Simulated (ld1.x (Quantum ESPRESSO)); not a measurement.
**A TM potential for Br, from input to tests**

Aim: build the potential from the settings below, then test how well it stands in for the atom: other configurations, scattering, ghost states and the plane-wave cutoff that it needs.

The numbers are computed with ld1.x (Quantum ESPRESSO) 7.5 (PBE, scalar-relativistic, spin-unpolarised reference atom).

**1. The atom and the settings**

Typed settings, in words:

```
element                 : bromine (Br, Z = 35)
type                    : norm-conserving Troullier–Martins (Kleinman–Bylander form)
frozen core             : [Ar]
valence charge          : 17
reference configuration : 3d10 4s2 4p4.5 (charge +0.5)
partial waves           : 4s (bound): rc 1.40 bohr; 3d (bound): rc 0.75 bohr; 4p (bound): rc 1.80 bohr
local potential         : the p channel
core correction         : not asked for
```

An earlier all-electron run gives the scale for the radii.

All-electron outer shells of the reference configuration (PBE, scalar-relativistic, ld1.x):

```csv
shell,level (eV),outermost node (bohr),outermost maximum (bohr)
3s,-243.45,0.23,0.48
3p,-178.86,0.21,0.48
3d,-72.09,–,0.43
4s,-25.09,0.67,1.41
4p,-12.50,0.70,1.64
```

**2. Generating the potential**

Input file Br.in:

```
 &input
   title='Br', zed=35., rel=1, dft='PBE', iswitch=3,
   config='[Ar] 3d10 4s2 4p4.5',
   nld=3, rlderiv=1.95, eminld=-7.0, emaxld=5.0, deld=0.02
 /
 &inputp
   pseudotype=2, tm=.true., lloc=1,
   nlcc=.false.,
   file_pseudopw='Br.UPF', file_wfcaegen='ae.wfc', file_wfcncgen='nc.wfc', file_beta='beta', file_chi='chi'
 /
3
4S  1  0   2.00   0.00  1.40  1.40  0.0
3D  3  2  10.00   0.00  0.75  0.75  0.0
4P  2  1   4.50   0.00  1.80  1.80  0.0
 &test
   configts(1)='3d10 4s2 4p4.5'
 /
```

Started as:

```console
$ ld1.x < Br.in > Br.out
```

The output, Br.out (without the banner and most projector matrices):

```text
     Program LD1 v.7.5
     --------------------------- All-electron run ----------------------------

     Br
     scalar relativistic calculation

     atomic number is 35.00
     dft =PBE   lsd =0 sic =0 latt =0  beta=0.20 tr2=1.0E-14
     Exchange-correlation= PBE
                           (   1   4   3   4   0   0   0)
     mesh =1213 r(mesh) =  98.95369 a.u. xmin = -7.00 dx = 0.01250
     1 Ry =  13.60569312 eV, c = 137.03599908

     n l     nl                  e(Ry)          e(Ha)          e(eV)
     1 0     1S 1( 2.00)      -979.2639      -489.6319    -13323.5640
     2 0     2S 1( 2.00)      -127.7774       -63.8887     -1738.4999
     2 1     2P 1( 6.00)      -112.7441       -56.3721     -1533.9621
     3 0     3S 1( 2.00)       -17.8931        -8.9466      -243.4487
     3 1     3P 1( 6.00)       -13.1463        -6.5732      -178.8649
     3 2     3D 1(10.00)        -5.2982        -2.6491       -72.0852
     4 0     4S 1( 2.00)        -1.8444        -0.9222       -25.0941
     4 1     4P 1( 4.50)        -0.9189        -0.4594       -12.5018

     final scf error:  1.5E-15 reached in  35 iterations

     Etot =   -5212.456550 Ry,   -2606.228275 Ha,  -70919.084238 eV

     Ekin =    5325.266820 Ry,    2662.633410 Ha,   72453.946149 eV
     Encl =  -12555.736857 Ry,   -6277.868428 Ha, -170829.502608 eV
     Eh   =    2201.881534 Ry,    1100.940767 Ha,   29958.124448 eV
     Exc  =    -183.868047 Ry,     -91.934024 Ha,   -2501.652227 eV

     normalization and overlap integrals

     s(1S/1S) =  1.000000  <r> =   0.0427  <r2> =    0.0025  r(max) =   0.0279
     s(2S/2S) =  1.000000  <r> =   0.1895  <r2> =    0.0424  r(max) =   0.1584
     s(2P/2P) =  1.000000  <r> =   0.1654  <r2> =    0.0335  r(max) =   0.1280
     s(3S/3S) =  1.000000  <r> =   0.5514  <r2> =    0.3498  r(max) =   0.4817
     s(3P/3P) =  1.000000  <r> =   0.5641  <r2> =    0.3728  r(max) =   0.4817
     s(3D/3D) =  1.000000  <r> =   0.5902  <r2> =    0.4322  r(max) =   0.4305
     s(4S/4S) =  1.000000  <r> =   1.6549  <r2> =    3.1348  r(max) =   1.4115
     s(4P/4P) =  1.000000  <r> =   2.0276  <r2> =    4.8011  r(max) =   1.6399

     ------------------------ End of All-electron run ------------------------

     --------------------- Generating NC pseudopotential ---------------------

      Generating local pot.: lloc=1, matching radius rcloc =   1.8000

      Wfc   4S  rcut= 1.411  Using Troullier-Martins method

      Wfc   3D  rcut= 0.756  Using Troullier-Martins method

     ------------------- End of pseudopotential generation -------------------

     [... the all-electron block is printed once more ...]


     Computing logarithmic derivative in   1.94142
     Computing logarithmic derivative in   1.94142
     Computing the partial wave expansion
     R is outside the sphere for l=    0 j= 0.00
       no projector for channel:   1
     R is outside the sphere for l=    2 j= 0.00

     ---------------------- Testing the pseudopotential ----------------------

     Br
     scalar relativistic calculation

     atomic number is 35.00   valence charge is 17.00
     dft =PBE   lsd =0 sic =0 latt =0  beta=0.20 tr2=1.0E-14
     mesh =1213 r(mesh) =  98.95369 xmin = -7.00 dx = 0.01250

     n l     nl             e AE (Ry)        e PS (Ry)    De AE-PS (Ry)
     3 2     3D   1(10.00)       -5.29816       -5.29827        0.00011
     1 0     4S   1( 2.00)       -1.84438       -1.84440        0.00001
     2 1     4P   1( 4.50)       -0.91887       -0.91887        0.00000

     eps = 4.5E-15  iter =  9

     Etot =   -5212.456550 Ry,   -2606.228275 Ha,  -70919.084238 eV
     Etotps =  -302.516284 Ry,    -151.258142 Ha,   -4115.943722 eV

     Ekin =     385.952054 Ry,     192.976027 Ha,    5251.145205 eV
     Encl =    -498.318007 Ry,    -249.159003 Ha,   -6779.961875 eV
     Ehrt =     250.948131 Ry,     125.474066 Ha,    3414.323264 eV
     Ecxc =     -30.812551 Ry,     -15.406275 Ha,    -419.226113 eV
     Epseu=    -410.285911 Ry,    -205.142956 Ha,   -5582.224203 eV

     ---------------------- End of pseudopotential test ----------------------
```

Run time: 1.7 s. Hardware: 1 thread of Neoverse-V1, shared host. This counts the later configuration tests of the new file too.

All-electron and pseudo partial waves u(r) = r·R(r), from the program's wave files:

```csv
r (bohr),4p AE,4p PS,3d AE,3d PS
0.090,0.2134,0.0044,0.1958,0.0682
0.180,0.0618,0.0176,0.6713,0.4294
0.270,-0.1911,0.0395,1.0599,0.9665
0.360,-0.3315,0.0700,1.2568,1.3242
0.450,-0.3389,0.1090,1.2942,1.3777
0.540,-0.2542,0.1561,1.2321,1.2653
0.630,-0.1209,0.2110,1.1195,1.1236
0.720,0.0295,0.2726,0.9876,0.9876
0.810,0.1777,0.3397,0.8543,0.8543
0.900,0.3131,0.4102,0.7288,0.7288
0.990,0.4304,0.4815,0.6158,0.6158
1.080,0.5282,0.5503,0.5166,0.5166
1.170,0.6069,0.6134,0.4312,0.4312
1.260,0.6677,0.6675,0.3586,0.3586
1.350,0.7123,0.7105,0.2973,0.2973
1.440,0.7426,0.7413,0.2459,0.2459
1.530,0.7604,0.7599,0.2029,0.2029
1.620,0.7678,0.7677,0.1671,0.1671
1.710,0.7663,0.7663,0.1375,0.1375
1.800,0.7576,0.7576,0.1129,0.1129
1.890,0.7431,0.7431,0.0926,0.0926
1.980,0.7241,0.7241,0.0759,0.0759
2.070,0.7015,0.7015,0.0622,0.0622
2.160,0.6764,0.6764,0.0508,0.0508
2.250,0.6495,0.6495,0.0416,0.0416
2.340,0.6214,0.6214,0.0340,0.0340
```

**3. Transferability test**

Input file Br.test.in:

```
 &input
   title='Br', zed=35., rel=1, dft='PBE', iswitch=2,
   config='[Ar] 3d10 4s2 4p4.5'
 /
 &test
   file_pseudo='Br.UPF', nconf=8,
   configts(1)='3d10 4s2 4p4.5',
   configts(2)='3d10 4s2 4p5',
   configts(3)='3d10 4s2 4p4',
   configts(4)='3d10 4s2 4p3',
   configts(5)='3d9 4s2 4p6',
   configts(6)='3d10 4s2 4p2',
   configts(7)='3d9 4s2 4p5',
   configts(8)='3d10 4s1 4p5'
 /
```

Started as:

```console
$ ld1.x < Br.test.in > Br.test.out
```

Br.test.out, the pseudopotential blocks, each with the warnings that came before it:

```text
     ---------------------- Testing the pseudopotential ----------------------

     Br
     scalar relativistic calculation

     atomic number is 35.00   valence charge is 17.00
     dft =PBE   lsd =0 sic =0 latt =0  beta=0.20 tr2=1.0E-14
     mesh =1213 r(mesh) =  98.95369 xmin = -7.00 dx = 0.01250

     n l     nl             e AE (Ry)        e PS (Ry)    De AE-PS (Ry)
     3 2     3D   1(10.00)       -5.29816       -5.29827        0.00011
     1 0     4S   1( 2.00)       -1.84438       -1.84440        0.00001
     2 1     4P   1( 4.50)       -0.91887       -0.91887        0.00000

     eps = 3.6E-15  iter =  9

     Etot =   -5212.456550 Ry,   -2606.228275 Ha,  -70919.084238 eV
     Etotps =  -302.516284 Ry,    -151.258142 Ha,   -4115.943723 eV

     Ekin =     385.952053 Ry,     192.976027 Ha,    5251.145199 eV
     Encl =    -498.318007 Ry,    -249.159003 Ha,   -6779.961876 eV
     Ehrt =     250.948131 Ry,     125.474066 Ha,    3414.323265 eV
     Ecxc =     -30.812551 Ry,     -15.406275 Ha,    -419.226113 eV
     Epseu=    -410.285911 Ry,    -205.142956 Ha,   -5582.224198 eV

     ---------------------- End of pseudopotential test ----------------------

     ---------------------- Testing the pseudopotential ----------------------

     Br
     [...]
     n l     nl             e AE (Ry)        e PS (Ry)    De AE-PS (Ry)
     3 2     3D   1(10.00)       -4.90371       -4.90642        0.00271
     1 0     4S   1( 2.00)       -1.47984       -1.48004        0.00020
     2 1     4P   1( 5.00)       -0.57767       -0.57777        0.00010

     eps = 5.9E-15  iter = 15

     Etot =   -5212.829535 Ry,   -2606.414768 Ha,  -70924.158959 eV
     Etotps =  -302.889364 Ry,    -151.444682 Ha,   -4121.019742 eV
     dEtot_ae =      -0.372985 Ry
     dEtot_ps =      -0.373081 Ry,   Delta E=       0.000095 Ry

     [...]
     ---------------------- End of pseudopotential test ----------------------

     ---------------------- Testing the pseudopotential ----------------------

     Br
     [...]
     n l     nl             e AE (Ry)        e PS (Ry)    De AE-PS (Ry)
     3 2     3D   1(10.00)       -5.72681       -5.72349       -0.00332
     1 0     4S   1( 2.00)       -2.23398       -2.23373       -0.00025
     2 1     4P   1( 4.00)       -1.28406       -1.28393       -0.00013

     eps = 9.6E-15  iter = 12

     Etot =   -5211.906836 Ry,   -2605.953418 Ha,  -70911.604995 eV
     Etotps =  -301.966504 Ry,    -150.983252 Ha,   -4108.463581 eV
     dEtot_ae =       0.549714 Ry
     dEtot_ps =       0.549780 Ry,   Delta E=      -0.000066 Ry

     [...]
     ---------------------- End of pseudopotential test ----------------------

     Warning: n=3, l=2 expected 0 nodes, found 1
     ---------------------- Testing the pseudopotential ----------------------

     Br
     [...]
     n l     nl             e AE (Ry)        e PS (Ry)    De AE-PS (Ry)
     3 2     3D   1(10.00)       -6.67274       -6.66026       -0.01248  !
     1 0     4S   1( 2.00)       -3.07502       -3.07400       -0.00103
     2 1     4P   1( 3.00)       -2.07453       -2.07406       -0.00046

     eps = 7.2E-15  iter = 14

     Etot =   -5210.233974 Ry,   -2605.116987 Ha,  -70888.844544 eV
     Etotps =  -300.293652 Ry,    -150.146826 Ha,   -4085.703282 eV
     dEtot_ae =       2.222577 Ry
     dEtot_ps =       2.222631 Ry,   Delta E=      -0.000055 Ry

     [...]
     ---------------------- End of pseudopotential test ----------------------

     ---------------------- Testing the pseudopotential ----------------------

     Br
     [...]
     n l     nl             e AE (Ry)        e PS (Ry)    De AE-PS (Ry)
     3 2     3D   1( 9.00)       -5.81012       -6.01542        0.20530  !
     1 0     4S   1( 2.00)       -1.64405       -1.64105       -0.00299
     2 1     4P   1( 6.00)       -0.67360       -0.66875       -0.00486

     eps = 9.4E-15  iter = 18

     Etot =   -5208.102769 Ry,   -2604.051384 Ha,  -70859.848024 eV
     Etotps =  -298.054910 Ry,    -149.027455 Ha,   -4055.243641 eV
     dEtot_ae =       4.353781 Ry
     dEtot_ps =       4.461374 Ry,   Delta E=      -0.107592 Ry

     [...]
     ---------------------- End of pseudopotential test ----------------------

     ---------------------- Testing the pseudopotential ----------------------

     Br
     [...]
     n l     nl             e AE (Ry)        e PS (Ry)    De AE-PS (Ry)
     3 2     3D   1(10.00)       -7.72172       -7.69755       -0.02417  !
     1 0     4S   1( 2.00)       -3.98388       -3.98175       -0.00213
     2 1     4P   1( 2.00)       -2.93163       -2.93087       -0.00076

     eps = 6.9E-15  iter = 14

     Etot =   -5207.736308 Ry,   -2603.868154 Ha,  -70854.862071 eV
     Etotps =  -297.796191 Ry,    -148.898095 Ha,   -4051.723582 eV
     dEtot_ae =       4.720242 Ry
     dEtot_ps =       4.720093 Ry,   Delta E=       0.000149 Ry

     [...]
     ---------------------- End of pseudopotential test ----------------------

     ---------------------- Testing the pseudopotential ----------------------

     Br
     [...]
     n l     nl             e AE (Ry)        e PS (Ry)    De AE-PS (Ry)
     3 2     3D   1( 9.00)       -6.67139       -6.86610        0.19472  !
     1 0     4S   1( 2.00)       -2.43448       -2.42760       -0.00688  !
     2 1     4P   1( 5.00)       -1.41941       -1.41124       -0.00817  !

     eps = 3.8E-15  iter = 21

     Etot =   -5207.064048 Ry,   -2603.532024 Ha,  -70845.715513 eV
     Etotps =  -297.022521 Ry,    -148.511261 Ha,   -4041.197272 eV
     dEtot_ae =       5.392502 Ry
     dEtot_ps =       5.493763 Ry,   Delta E=      -0.101261 Ry

     [...]
     ---------------------- End of pseudopotential test ----------------------

     ---------------------- Testing the pseudopotential ----------------------

     Br
     [...]
     n l     nl             e AE (Ry)        e PS (Ry)    De AE-PS (Ry)
     3 2     3D   1(10.00)       -5.84170       -5.84042       -0.00128
     1 0     4S   1( 1.00)       -2.29409       -2.29323       -0.00086
     2 1     4P   1( 5.00)       -1.33246       -1.33194       -0.00052

     eps = 1.7E-15  iter = 21

     Etot =   -5210.951055 Ry,   -2605.475528 Ha,  -70898.600937 eV
     Etotps =  -301.010893 Ry,    -150.505447 Ha,   -4095.461840 eV
     dEtot_ae =       1.505495 Ry
     dEtot_ps =       1.505391 Ry,   Delta E=       0.000104 Ry

     [...]
     ---------------------- End of pseudopotential test ----------------------
```

Excitation and ionisation energies from 3d10 4s2 4p4.5, with the error of the potential. A star marks tests that logged a warning.

```csv
valence configuration,charge,ΔE all-electron (eV),error AE − PS (meV)
3d10 4s2 4p5,0,-5.075,+1.3
3d10 4s2 4p4,+1,7.479,-0.9
3d10 4s2 4p3 *,+2,30.240,-0.7
3d9 4s2 4p6,0,59.236,-1464
3d10 4s2 4p2,+3,64.222,+2.0
3d9 4s2 4p5,+1,73.369,-1378
3d10 4s1 4p5,+1,20.483,+1.4
```

**4. Logarithmic derivatives**

Taken from the files of the generation run. The phase is arctan(r·u′/u) with u = r·R, unwrapped, with energies in Ry. A pole is an energy at which the radial function vanishes at the test radius. The pseudo phase is shifted by a multiple of π to meet the all-electron one at the reference energy. Levels narrower than the energy grid can be missing from the poles. The last column is the largest difference on the grid between −1 and +1 Ry.

```tsv
channel	radius (bohr)	reference (Ry)	poles AE	poles PS	window around the reference with phases within 0.05 rad (Ry)	largest difference near zero (rad)
s	1.94	-1.84	0.25	0.27	below 4.5	0.003
p	1.94	-0.92	1.97	1.88	below 4.9	0.004
d	1.94	-5.30	-5.26, 4.87	-5.26	below -1.0	0.508
```

Phases (rad) along the scan:

```csv
E (Ry),d AE,d PS,s AE,s PS
-7.00,1.365,1.366,1.323,1.323
-6.48,1.353,1.355,1.306,1.306
-5.96,1.334,1.336,1.284,1.284
-5.44,1.223,1.226,1.256,1.256
-4.92,-1.773,-1.770,1.218,1.218
-4.40,-1.806,-1.802,1.163,1.163
-3.88,-1.828,-1.823,1.076,1.077
-3.36,-1.850,-1.843,0.918,0.919
-2.84,-1.876,-1.866,0.567,0.568
-2.32,-1.908,-1.893,-0.229,-0.229
-1.80,-1.950,-1.928,-0.967,-0.967
-1.28,-2.009,-1.973,-1.281,-1.281
-0.76,-2.096,-2.034,-1.429,-1.428
-0.24,-2.237,-2.122,-1.515,-1.514
0.28,-2.497,-2.260,-1.574,-1.571
0.80,-2.998,-2.490,-1.619,-1.615
1.32,-3.673,-2.889,-1.657,-1.652
1.84,-4.126,-3.444,-1.692,-1.685
2.36,-4.360,-3.911,-1.726,-1.718
2.88,-4.492,-4.191,-1.764,-1.751
3.40,-4.576,-4.355,-1.807,-1.789
3.92,-4.636,-4.457,-1.861,-1.833
4.44,-4.681,-4.528,-1.933,-1.887
4.96,-4.719,-4.579,-2.039,-1.961
```

**5. Cutoff and ghost test in a Bessel basis**

A separate test, outside the generator: the pseudo-atom's Hamiltonian at the reference potential is diagonalised in spherical Bessel functions j_l(qr) that vanish at 20 bohr, with q² up to the cutoff.

All-electron valence levels (Ry): 4s -1.8444, 3d -5.2982, 4p -0.9189. The lowest levels of each channel (Ry) by cutoff; the last column sums, over occupied levels, occupation times the distance from the level at 400 Ry. A positive value at high cutoff is not a bound level.

```csv
cutoff (Ry),s #1,d #1,p #1,f #1,Σ f·Δε (mRy)
8,-1.5668,-0.0554,-0.9026,0.0395,53045.6
25,-1.8335,-0.0596,-0.9176,0.0395,52402.7
50,-1.8429,-0.0631,-0.9187,0.0395,52343.9
100,-1.8443,-0.1977,-0.9188,0.0395,50994.8
180,-1.8444,-3.8211,-0.9188,0.0395,14760.7
400,-1.8444,-5.2971,-0.9188,0.0395,0.0
```

The sum stays within 10 mRy only somewhere over 300 Ry and within 1 mRy only somewhere over 300 Ry. The sum leaves out empty levels, which can need more. Ghost test: no level below the all-electron spectrum of its channel (s, d, p, f tested).

**6. Results**

| quantity | value |
| --- | --- |
| cutoffs for 10 and 1 mRy, occupied levels | over 300 Ry and over 300 Ry |
| bound ghosts | none found |
| largest test error (AE − PS) | -1464 meV, for 3d9 4s2 4p6 |
| largest phase difference near zero energy, channels read | 0.508 rad |

**Reading.** The worst unpolarised test, 3d9 4s2 4p6, is off by 1464 meV on 59.2 eV; by total energies transferability rates as poor. That test lies far up in energy; among those under 40 eV, nearer to bonding, the largest error is 1.4 meV. It counts as very hard, with over 300 Ry needed at the looser tolerance. The slowest occupied level is 3d: taken alone it needs over 300 Ry to come within 1 mRy, against 55 Ry for 4s. It is free of bound ghosts as far as tested. Of the channels read, d scatters worst near zero energy, by up to 0.51 rad. All of this concerns the isolated atom, not yet a solid.
